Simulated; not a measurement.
# CBrCuO: levels of theory, part 2 of 2

Aim: for CBrCuO, compare levels of theory; the runs are harmonic vibrations and relaxing the atoms.

DFT PBE0, Gaussian basis def2-TZVPP, and further levels as typed in the inputs.

**5. Relaxing the atoms: MP2 on Hartree-Fock, Gaussian basis def2-TZVPP**

input.yaml reads:

```yaml
relax:
  f_tol: 0.001
  max_steps: 200
crystal:
  periodic: [false, false, false]
  atoms:
    - { symbol: O, position_ang: [0.0, 0.0, 0.0] }
    - { symbol: C, position_ang: [0.0, 0.0, 1.13] }
    - { symbol: Cu, position_ang: [0.0, 0.0, 2.91] }
    - { symbol: Br, position_ang: [0.0, 0.0, 5.09] }
basis:
  gaussian: { orbitals: def2-TZVPP }
hamiltonian:
  xc: hf
correlation:
  method: mp2
```

Run with:

```sh
$ dft run input.yaml --threads 8 --pin off --max-ram 12288MiB --backend cpu --events-out ev --progress --plain --runs-dir out
```

Standard output, cut to the lines that bear on the results:

```text
Warning: RAYON_NUM_THREADS=8 ignored (pool sized by the plan → 8); use --threads N
[...]
Functional definition: HF
[...]
1308 factors; integrals over basis functions are off by at most 5.0e-4 eV
[...]
mean field -117667.47340779 eV, -4324.1998898581 hartree, gradient 4.2e-6 eV, S^2 0.000000; 0 other end points of the search recorded, 0 dependent functions left out
16 core orbitals not correlated: weight in the atoms' cores, before any rotation towards them, 1.000 or more for the frozen orbitals, at most 0.000 for the correlated occupied ones
reference -117667.47340779 eV, -4324.1998898581 hartree; 23, 23 occupied and 135, 135 virtual orbitals, 1308 factors
second order -41.84677277 eV of doubles, -0.00000000 eV of singles
[...]
relax step   1: F+E_penalty+E_count = -117709.32018056 eV  Δ(F+E_penalty+E_count) = +0.000e0 eV  max|allowed force component| = 1.690e0 eV/Å  Δτ_max = 0.0000 Å  (71 SCF iters, accepted)
[...]
mean field -117667.28779598 eV, -4324.1930687498 hartree, gradient 2.5e-6 eV, S^2 0.000000; 1 other end points of the search recorded, 0 dependent functions left out
16 core orbitals not correlated: weight in the atoms' cores, before any rotation towards them, 1.000 or more for the frozen orbitals, at most 0.000 for the correlated occupied ones
reference -117667.28779598 eV, -4324.1930687498 hartree; 23, 23 occupied and 135, 135 virtual orbitals, 1308 factors
second order -42.05089800 eV of doubles, -0.00000000 eV of singles
[...]
Total energy: -117709.33869398 eV, -4325.7384107482 hartree
Atom 0 at    -0.000000     0.000000     0.012642 Å, force    -0.000000     0.000000     0.000293 eV/Å
Atom 1 at     0.000000    -0.000000     1.153558 Å, force    -0.000000     0.000000    -0.000331 eV/Å
Atom 2 at     0.000000    -0.000000     2.894369 Å, force     0.000000    -0.000000     0.000103 eV/Å
Atom 3 at    -0.000000     0.000000     5.069431 Å, force    -0.000000    -0.000000    -0.000064 eV/Å
Dipole moment:    -0.000000     0.000000    -0.934399 e Å
Checks for a lower state left out: cluster_reference
```

Wall time 24 s (8 threads of Arm Neoverse V1, shared host); peak memory 0.61 GiB.

Step by step:

```csv
step,energy from step 1 (eV),largest force component (eV/Å)
1,0.0000,1.6904
2,-0.0124,0.5661
3,-0.0183,0.0671
4,-0.0185,0.0050
5,-0.0185,0.0003
```

Step 1 is the start.

Before: Bond lengths: O1–C2 1.130 Å, C2–Cu3 1.780 Å, Cu3–Br4 2.180 Å. Angles: O1–C2–Cu3 180.0°, C2–Cu3–Br4 180.0°.

After: Bond lengths: O1–C2 1.141 Å, C2–Cu3 1.741 Å, Cu3–Br4 2.175 Å. Angles: O1–C2–Cu3 180.0°, C2–Cu3–Br4 180.0°.

**6. Harmonic vibrations**

It takes the final geometry of step 5.

input.yaml reads:

```yaml
crystal:
  periodic: [false, false, false]
  atoms:
    - { symbol: O, position_ang: [0.0, 0.0, 0.01264165] }
    - { symbol: C, position_ang: [0.0, 0.0, 1.15355843] }
    - { symbol: Cu, position_ang: [0.0, 0.0, 2.89436855] }
    - { symbol: Br, position_ang: [0.0, 0.0, 5.06943137] }
basis:
  gaussian: { orbitals: def2-TZVPP }
hamiltonian:
  xc: hf
correlation:
  method: mp2
phonons: {}
```

Run with:

```sh
$ dft run input.yaml --threads 8 --pin off --max-ram 12288MiB --backend cpu --events-out ev --progress --plain --runs-dir out
```

Standard output, cut to the lines that bear on the results:

```text
Warning: RAYON_NUM_THREADS=8 ignored (pool sized by the plan → 8); use --threads N
[...]
Functional definition: HF
[...]
1309 factors; integrals over basis functions are off by at most 4.0e-4 eV
[...]
mean field -117667.28779745 eV, -4324.1930688041 hartree, gradient 4.4e-6 eV, S^2 0.000000; 0 other end points of the search recorded, 0 dependent functions left out
16 core orbitals not correlated: weight in the atoms' cores, before any rotation towards them, 1.000 or more for the frozen orbitals, at most 0.000 for the correlated occupied ones
reference -117667.28779745 eV, -4324.1930688041 hartree; 23, 23 occupied and 135, 135 virtual orbitals, 1309 factors
second order -42.05089756 eV of doubles, -0.00000000 eV of singles
[...]
1309 factors; integrals over basis functions are off by at most 4.0e-4 eV
[...]
reference -117667.28777502 eV, -4324.1930679799 hartree; 23, 23 occupied and 135, 135 virtual orbitals, 1309 factors
second order -42.05090132 eV of doubles, -0.00000000 eV of singles
[...]
1309 factors; integrals over basis functions are off by at most 4.0e-4 eV
[...]
mean field -117667.26418810 eV, -4324.1922011764 hartree, gradient 2.5e-6 eV, S^2 0.000000; 0 other end points of the search recorded, 0 dependent functions left out
16 core orbitals not correlated: weight in the atoms' cores, before any rotation towards them, 1.000 or more for the frozen orbitals, at most 0.000 for the correlated occupied ones
reference -117667.26418810 eV, -4324.1922011764 hartree; 23, 23 occupied and 135, 135 virtual orbitals, 1309 factors
second order -42.07413292 eV of doubles, -0.00000000 eV of singles
[...]
1309 factors; integrals over basis functions are off by at most 4.0e-4 eV
mean field -117667.31058242 eV, -4324.1939061362 hartree, gradient 2.5e-6 eV, S^2 0.000000; 0 other end points of the search recorded, 0 dependent functions left out
```

**7. More of the same log: mp2-vib**

The log, continued, cut to the lines that bear on the results:

```text
16 core orbitals not correlated: weight in the atoms' cores, before any rotation towards them, 1.000 or more for the frozen orbitals, at most 0.000 for the correlated occupied ones
reference -117667.31058242 eV, -4324.1939061362 hartree; 23, 23 occupied and 135, 135 virtual orbitals, 1309 factors
second order -42.02773671 eV of doubles, -0.00000000 eV of singles
[...]
1309 factors; integrals over basis functions are off by at most 4.0e-4 eV
[...]
mean field -117667.28779939 eV, -4324.1930688752 hartree, gradient 2.5e-6 eV, S^2 0.000000; 0 other end points of the search recorded, 0 dependent functions left out
16 core orbitals not correlated: weight in the atoms' cores, before any rotation towards them, 1.000 or more for the frozen orbitals, at most 0.000 for the correlated occupied ones
[...]
16 core orbitals not correlated: weight in the atoms' cores, before any rotation towards them, 1.000 or more for the frozen orbitals, at most 0.000 for the correlated occupied ones
reference -117667.28405682 eV, -4324.1929313385 hartree; 23, 23 occupied and 135, 135 virtual orbitals, 1309 factors
second order -42.05459179 eV of doubles, -0.00000000 eV of singles
[...]
Total energy: -117709.33869501 eV, -4325.7384107864 hartree
Atom 0 at     0.000000     0.000000     0.012642 Å, force    -0.000000    -0.000000     0.000296 eV/Å
Atom 1 at     0.000000     0.000000     1.153558 Å, force    -0.000000     0.000000    -0.000335 eV/Å
Atom 2 at     0.000000     0.000000     2.894369 Å, force     0.000000    -0.000000     0.000103 eV/Å
Atom 3 at     0.000000     0.000000     5.069431 Å, force     0.000000     0.000000    -0.000064 eV/Å
Dipole moment:    -0.000000     0.000000    -0.934399 e Å
Vibrations: 72.59 72.59 294.87 414.25 414.25 530.86 2097.66 cm⁻¹, zero-point energy 0.241588 eV
Checks for a lower state left out: cluster_reference
```

Run time: 97 s. Hardware: 8 threads of Arm Neoverse V1, shared host; peak memory 0.62 GiB.

Harmonic frequencies from the force constants, with rigid motions projected out (i: imaginary):

| mode | cm⁻¹ |
| --- | --- |
| 1 | 73 |
| 2 | 73 |
| 3 | 296 |
| 4 | 415 |
| 5 | 415 |
| 6 | 532 |
| 7 | 2098 |

**8. Relaxing the atoms: CCSD(T) on Hartree-Fock, Gaussian basis def2-TZVPP**

input.yaml reads:

```yaml
relax:
  f_tol: 0.001
  max_steps: 200
crystal:
  periodic: [false, false, false]
  atoms:
    - { symbol: O, position_ang: [0.0, 0.0, 0.0] }
    - { symbol: C, position_ang: [0.0, 0.0, 1.13] }
    - { symbol: Cu, position_ang: [0.0, 0.0, 2.91] }
    - { symbol: Br, position_ang: [0.0, 0.0, 5.09] }
basis:
  gaussian: { orbitals: def2-TZVPP }
hamiltonian:
  xc: hf
correlation:
  method: ccsd_t
scf:
  lower_state_search: "off"
```

Run with:

```sh
$ dft run input.yaml --threads 8 --pin off --max-ram 12288MiB --backend cpu --events-out ev --progress --plain --runs-dir out
```

Standard output, cut to the lines that bear on the results:

```text
Warning: RAYON_NUM_THREADS=8 ignored (pool sized by the plan → 8); use --threads N
[...]
Functional definition: HF
[...]
1308 factors; integrals over basis functions are off by at most 5.0e-4 eV
[...]
mean field -117667.47340779 eV, -4324.1998898581 hartree, gradient 4.2e-6 eV, S^2 0.000000; 0 other end points of the search recorded, 0 dependent functions left out
16 core orbitals not correlated: weight in the atoms' cores, before any rotation towards them, 1.000 or more for the frozen orbitals, at most 0.000 for the correlated occupied ones
reference -117667.47340779 eV, -4324.1998898581 hartree; 23, 23 occupied and 135, 135 virtual orbitals, 1308 factors
second order -41.84677277 eV of doubles, -0.00000000 eV of singles
cycle   1  -35.32736005 eV  change     6.5e0 eV  update   3.2e-1
[...]
perturbative correction -1.55151961 eV, -0.0570172942 hartree
[...]
relax step   5: F+E_penalty+E_count = -117707.33415596 eV  Δ(F+E_penalty+E_count) = +1.836e-6 eV  max|allowed force component| = 8.764e-3 eV/Å  Δτ_max = 0.0005 Å  (71 SCF iters, rejected (line search))
[...]
relax step   6: F+E_penalty+E_count = -117707.33415796 eV  Δ(F+E_penalty+E_count) = -1.575e-7 eV  max|allowed force component| = 1.900e-4 eV/Å  Δτ_max = 0.0002 Å  (71 SCF iters, accepted)
Total energy: -117707.33415796 eV, -4325.6647454083 hartree
Atom 0 at     0.000000    -0.000000    -0.030591 Å, force     0.000000     0.000000    -0.000190 eV/Å
Atom 1 at    -0.000000     0.000000     1.101457 Å, force    -0.000000     0.000000     0.000170 eV/Å
Atom 2 at    -0.000000     0.000000     2.922079 Å, force     0.000000     0.000000     0.000016 eV/Å
Atom 3 at     0.000000    -0.000000     5.137055 Å, force     0.000000     0.000000     0.000004 eV/Å
Dipole moment:     0.000000    -0.000000    -1.128298 e Å
Checks for a lower state left out: starts, cluster_reference, orbital_swaps, neighbouring_geometries, increment
```

Run time: 32 min. Hardware: 8 threads of Arm Neoverse V1, shared host; peak memory 3.8 GiB.

The steps of the relaxation:

| step | energy from step 1 (eV) | largest force component (eV/Å) |
| --- | --- | --- |
| 1 | 0.0000 | 0.4972 |
| 2 | -0.0149 | 0.4107 |
| 3 | -0.0202 | 0.1296 |
| 4 | -0.0205 | 0.0088 |
| 5 | -0.0205 | 0.0088 |
| 6 | -0.0205 | 0.0002 |

Step 1 is the start. Step 5 was tried and not accepted.

Before: Bond lengths: O1–C2 1.130 Å, C2–Cu3 1.780 Å, Cu3–Br4 2.180 Å. Angles: O1–C2–Cu3 180.0°, C2–Cu3–Br4 180.0°.

After: Bond lengths: O1–C2 1.132 Å, C2–Cu3 1.821 Å, Cu3–Br4 2.215 Å. Angles: O1–C2–Cu3 180.0°, C2–Cu3–Br4 180.0°.

**9. The runs side by side**

What follows sums up all 2 parts.

| step | level | energy above the lowest (eV) | charge | 2S+1 typed | ⟨S²⟩ | dipole (D) | time |
| --- | --- | --- | --- | --- | --- | --- | --- |
| 2 | PBE0, Gaussian basis def2-TZVPP | n/a | 0 | 1 | 0.00 | 4.78 | 38 s |
| 3 | wB97X-V, Gaussian basis def2-TZVPP | 0.000 | 0 | 1 | 0.00 | 5.35 | 30 s |
| 4 | wB97X-V, Gaussian basis def2-TZVPP | 0.000 | 0 | 1 | 0.00 | 5.35 | 69 s |
| 5 | MP2 on Hartree-Fock, Gaussian basis def2-TZVPP | 0.000 | 0 | 1 | 0.00 | 4.49 | 24 s |
| 6 | MP2 on Hartree-Fock, Gaussian basis def2-TZVPP | 0.000 | 0 | 1 | 0.00 | 4.49 | 97 s |
| 8 | CCSD(T) on Hartree-Fock, Gaussian basis def2-TZVPP | n/a | 0 | 1 | 0.00 | 5.42 | 32 min |

Energies compare only among runs of one formula, size, charge, level and basis; each such set counts from its lowest member.

| quantity | value |
| --- | --- |
| harmonic frequencies (step 2) | 64 to 2247 cm⁻¹ |
| zero-point energy (step 2) | 0.238 eV |
| harmonic frequencies (step 4) | 65 to 2267 cm⁻¹ |
| zero-point energy (step 4) | 0.237 eV |
| harmonic frequencies (step 6) | 73 to 2098 cm⁻¹ |
| zero-point energy (step 6) | 0.242 eV |

**Reading.** In step 2 all modes are real: a minimum. In step 4 all modes are real: a minimum. In step 6 all modes are real: a minimum.
